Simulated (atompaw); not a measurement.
# Cl: generating and testing a PAW (atompaw) potential

Aim: build the potential from the settings below, then test how well it stands in for the atom: scattering, ghost states and the plane-wave cutoff that it needs.

Method: atompaw 4.2.0.5, PBE, scalar-relativistic.

**1. The design**

Typed settings, in words:

- element: chlorine (Cl, Z = 17)
- type: PAW
- frozen core: [Ne]
- valence charge: 7
- reference configuration: 3s2 3p3 (charge +2)
- partial waves: 3s (bound): rc 1.55 bohr; 3s channel at -2.1 Ry: rc 1.55 bohr; 3p (bound): rc 1.55 bohr; 3p channel at 3 Ry: rc 1.55 bohr; 3d channel at 0.05 Ry: rc 1.25 bohr; 3d channel at 2.6 Ry: rc 1.25 bohr
- local potential: bessel scheme, radius 1.24 bohr
- core correction: smooth core density matched at 0.80 bohr
- augmentation charge: besselshape compensation charge, radius 1.25 bohr; PAW radius 1.55 bohr; waves and projectors: custom rrkj gramschmidtortho

The outer shells as boxes (Hund's rule for the drawing; the calculation is spin-unpolarised):

```
[Ne] core
3s [↑↓]
3p [↑ ][↑ ][↑ ]
```

The nodes and maxima of the atom's own shells, from an earlier all-electron run, set the scale for the radii.

All-electron outer shells of the reference configuration (PBE, scalar-relativistic, ld1.x):

```csv
shell,level (eV),outermost node (bohr),outermost maximum (bohr)
3s,-44.92,0.55,1.24
3p,-31.68,0.53,1.36
3d,-13.97,–,1.66
4f,-3.81,–,6.23
```

**2. Generating the potential**

File Cl.input:

```
Cl 17
GGA-PBE scalarrelativistic loggrid 1500 logderivrange -5 5 251
3 3 0 0 0 0
3 1 3
0 0 0
c
c
v
c
v
2
1.55 1.25 1.24 0.80
y
-2.1
n
y
3
n
y
0.05
y
2.6
n
custom rrkj gramschmidtortho besselshape
bessel
1.55
1.55
1.55
1.55
1.25
1.25
PWSCFOUT
UPFDX 0.0125d0 UPFXMIN -7.d0 UPFZMESH 17.d0
END
```

Started as:

```sh
atompaw < Cl.input > Cl.log
```

Output in the file Cl (summary file):

```text
 Completed calculations for Cl (AE)

 Exchange-correlation type: GGA, Perdew-Burke-Ernzerhof

 Radial integration grid is logarithmic 
 r0 =   4.7245608E-04 h =   8.0317534E-03   n =      1500 rmax =   8.0000000E+01

 Scalar relativistic calculation

 AEatom converged in  21 iterations
   nz     =  17.00
   delta  =       1.142138071617E-17

 All Electron Orbital energies:         
  n  l      occupancy      energy
  1  0      2.0000000E+00 -2.0432577E+02
  2  0      2.0000000E+00 -2.0622653E+01
  3  0      2.0000000E+00 -3.3013264E+00
  2  1      6.0000000E+00 -1.6140702E+01
  3  1      3.0000000E+00 -2.3287904E+00

 Total energy
   Total                    :     -919.97652563170732

 ---
 Completed calculations for Cl (SC)

 Exchange-correlation type: GGA, Perdew-Burke-Ernzerhof

 Radial integration grid is logarithmic 
 r0 =   4.7245608E-04 h =   8.0317534E-03   n =      1500 rmax =   8.0000000E+01

 Scalar relativistic calculation

 SCatom converged in   1 iterations
   nz     =  17.00
   delta  =       1.699391081061E-18

 Valence Electron Orbital energies:         
  n  l      occupancy      energy
   3  0      2.0000000E+00 -3.3013264E+00
   3  1      3.0000000E+00 -2.3287904E+00

 Total energy
   Total                    :     -919.97652563183135
   Valence                  :      -76.33580283142889

 PAW parameters: 
       lmax =            2
         rc =    1.5498169608639323     
        irc =         1009
   rc_shape =    1.2576444026125246     
    rc_vloc =    1.2475799898332258     
    rc_core =   0.80191623003186829     
   Vloc: truncated form - Vps(r)=A.sin(qr)/r for r<rc
   Projector type: RRKJ pseudization + Gram-Schmidt ortho.
   Bessel compensation charge shape zeroed at   1.2576E+00

 Number of basis functions     6
 No.   n  nodes  l      Energy         Cp coeff         Occ
  1    3    2    0   -0.3301326E+01  0.1000000E+01  0.2000000E+01
  2  999    3    0   -0.2100000E+01  0.6005056E-02  0.0000000E+00
  3    3    1    1   -0.2328790E+01  0.1000000E+01  0.3000000E+01
  4  999    2    1    0.3000000E+01  0.1941865E+00  0.0000000E+00
  5  999    0    2    0.5000000E-01  0.1000000E+01  0.0000000E+00
  6  999    1    2    0.2600000E+01 -0.5707331E-02  0.0000000E+00

 Eigenvalues of overlap operator (in the basis of projectors):
    1        2.58212937E-03
    2        6.12092496E-02
    3        2.88042501E-01
    4        6.92993608E-01
    5        1.58291864E+00
    6        4.57627695E+00

 Orbital leakage outside PAW augmentation regions
   orb  is_core?  %out_of_sphere
   1 0    T           0.00
   2 0    T           0.01
   3 0    F          37.53
   2 1    T           0.03
   3 1    F          48.37

 Summary of PAW energies
   Total valence energy     :    -76.33586855525034
   Smooth energy            :     44.72863741312726
   One center               :   -121.06450596837760
   Smooth kinetic           :     10.56222799076564
   Vloc energy              :      6.27184840912852
   Smooth exch-corr         :    -11.51460675344217
   One-center xc            :    -43.05160231960308
```

Wall time 0.63 s (1 thread of Intel Xeon 6975P-C, shared host).

All-electron and pseudo partial waves u(r) = r·R(r), from the program's wave files:

```
r (bohr)    3p AE   3p PS    3s AE   3s PS
   0.060  -0.1109  0.0060   0.2367  0.0889
   0.119  -0.2696  0.0233   0.0075  0.1754
   0.179  -0.3768  0.0520  -0.2521  0.2616
   0.238  -0.4118  0.0902  -0.4125  0.3439
   0.298  -0.3856  0.1378  -0.4652  0.4242
   0.358  -0.3140  0.1928  -0.4275  0.5005
   0.417  -0.2152  0.2524  -0.3299  0.5708
   0.477  -0.0989  0.3167  -0.1938  0.6371
   0.537   0.0236  0.3830  -0.0404  0.6976
   0.596   0.1430  0.4481   0.1137  0.7512
   0.656   0.2589  0.5127   0.2642  0.7994
   0.715   0.3642  0.5730   0.4001  0.8405
   0.775   0.4608  0.6298   0.5227  0.8759
   0.835   0.5462  0.6811   0.6281  0.9047
   0.894   0.6189  0.7253   0.7146  0.9269
   0.954   0.6817  0.7636   0.7860  0.9434
   1.013   0.7328  0.7944   0.8404  0.9539
   1.073   0.7743  0.8190   0.8808  0.9590
   1.133   0.8059  0.8370   0.9076  0.9589
   1.192   0.8282  0.8487   0.9221  0.9540
   1.252   0.8427  0.8551   0.9265  0.9444
   1.312   0.8499  0.8566   0.9217  0.9307
   1.371   0.8507  0.8537   0.9096  0.9133
   1.431   0.8459  0.8468   0.8909  0.8920
   1.490   0.8364  0.8366   0.8676  0.8677
   1.550   0.8227  0.8227   0.8398  0.8398
```

**3. Scattering by logarithmic derivatives**

Taken from the files of the generation run. The phase is arctan(r·u′/u) with u = r·R, unwrapped, with energies in Ry. A pole is an energy at which the radial function vanishes at the test radius. The pseudo phase is shifted by a multiple of π to meet the all-electron one at the reference energy. Levels narrower than the energy grid can be missing from the poles. The last column is the largest difference on the grid between −1 and +1 Ry.

| channel | radius (bohr) | reference (Ry) | poles AE | poles PS | window around the reference with phases within 0.05 rad (Ry) | largest difference near zero (rad) |
| --- | --- | --- | --- | --- | --- | --- |
| s | 1.55 | -3.30 | 0.66 | 0.66 | the whole range | 0.001 |
| p | 1.55 | -2.33 | 1.94 | 1.94 | the whole range | 0.000 |
| d | 1.55 | 0.05 | 2.85 | 2.85 | the whole range | 0.000 |

Phases (rad) along the scan:

```
E (Ry)    s AE    s PS    p AE    p PS
 -5.00   0.701   0.701   1.037   1.036
 -4.52   0.414   0.414   0.949   0.948
 -4.04  -0.025  -0.025   0.820   0.819
 -3.56  -0.518  -0.518   0.615   0.614
 -3.08  -0.886  -0.886   0.285   0.285
 -2.60  -1.115  -1.115  -0.181  -0.181
 -2.12  -1.258  -1.258  -0.641  -0.641
 -1.64  -1.354  -1.354  -0.960  -0.960
 -1.16  -1.422  -1.422  -1.158  -1.158
 -0.68  -1.473  -1.474  -1.285  -1.285
 -0.20  -1.514  -1.514  -1.372  -1.373
  0.28  -1.548  -1.548  -1.436  -1.436
  0.76  -1.576  -1.577  -1.485  -1.485
  1.24  -1.602  -1.602  -1.524  -1.524
  1.72  -1.625  -1.626  -1.557  -1.557
  2.20  -1.646  -1.648  -1.586  -1.586
  2.68  -1.667  -1.669  -1.612  -1.612
  3.16  -1.688  -1.691  -1.635  -1.635
  3.64  -1.708  -1.714  -1.658  -1.658
  4.12  -1.730  -1.738  -1.681  -1.681
  4.60  -1.753  -1.766  -1.704  -1.704
```

**4. Plane-wave convergence, by spherical Bessel functions**

This step uses the generator's waves and projectors in a separate script. Basis: spherical Bessel functions vanishing at 20 bohr, q² up to the cutoff; potential fixed at the reference.

All-electron valence levels (Ry): 3s -3.3013, 3p -2.3288. The lowest levels of each channel (Ry) by cutoff; the last column sums, over occupied levels, occupation times the distance from the level at 400 Ry. A positive value at high cutoff is not a bound level.

```
cutoff (Ry)     s #1     p #1     d #1     f #1  Σ f·Δε (mRy)
          8  -3.2977  -2.1702  -0.8018  -0.2796         483.5
         10  -3.3004  -2.2373  -0.8338  -0.2799         276.8
         15  -3.3009  -2.3088  -0.8889  -0.2801          61.2
         18  -3.3009  -2.3184  -0.9244  -0.2801          32.2
         25  -3.3011  -2.3272  -0.9652  -0.2802           5.7
         30  -3.3013  -2.3284  -0.9893  -0.2802           1.7
         35  -3.3013  -2.3287  -1.0065  -0.2802           0.6
         40  -3.3013  -2.3288  -1.0171  -0.2802           0.5
         45  -3.3013  -2.3288  -1.0213  -0.2802           0.4
        400  -3.3014  -2.3289  -1.0267  -0.2802           0.0
```

The sum stays within 10 mRy from 25 Ry and within 1 mRy from 35 Ry. The sum leaves out empty levels, which can need more. Ghost test: no level below the all-electron spectrum of its channel (s, p, d, f tested).

**5. Outcome**

| quantity | value |
| --- | --- |
| cutoffs for 10 and 1 mRy, occupied levels | 25 Ry and 35 Ry |
| bound ghosts | none found |
| largest phase difference near zero energy, channels read | 0.001 rad |
| lowest eigenvalue of the overlap (Bessel basis) | 0.431 (s) |
| share of valence orbitals outside the PAW sphere | 3s 38 %, 3p 48 % |
| UPF file | written |

In words: It counts as soft on the atom at that tolerance, with 25 Ry needed at the looser tolerance. The slowest occupied level is 3p: taken alone it needs 30 Ry to come within 1 mRy, against 12 Ry for 3s. It is free of bound ghosts as far as tested. Near zero energy the phases of the channels with partial waves agree within 0.001 rad.
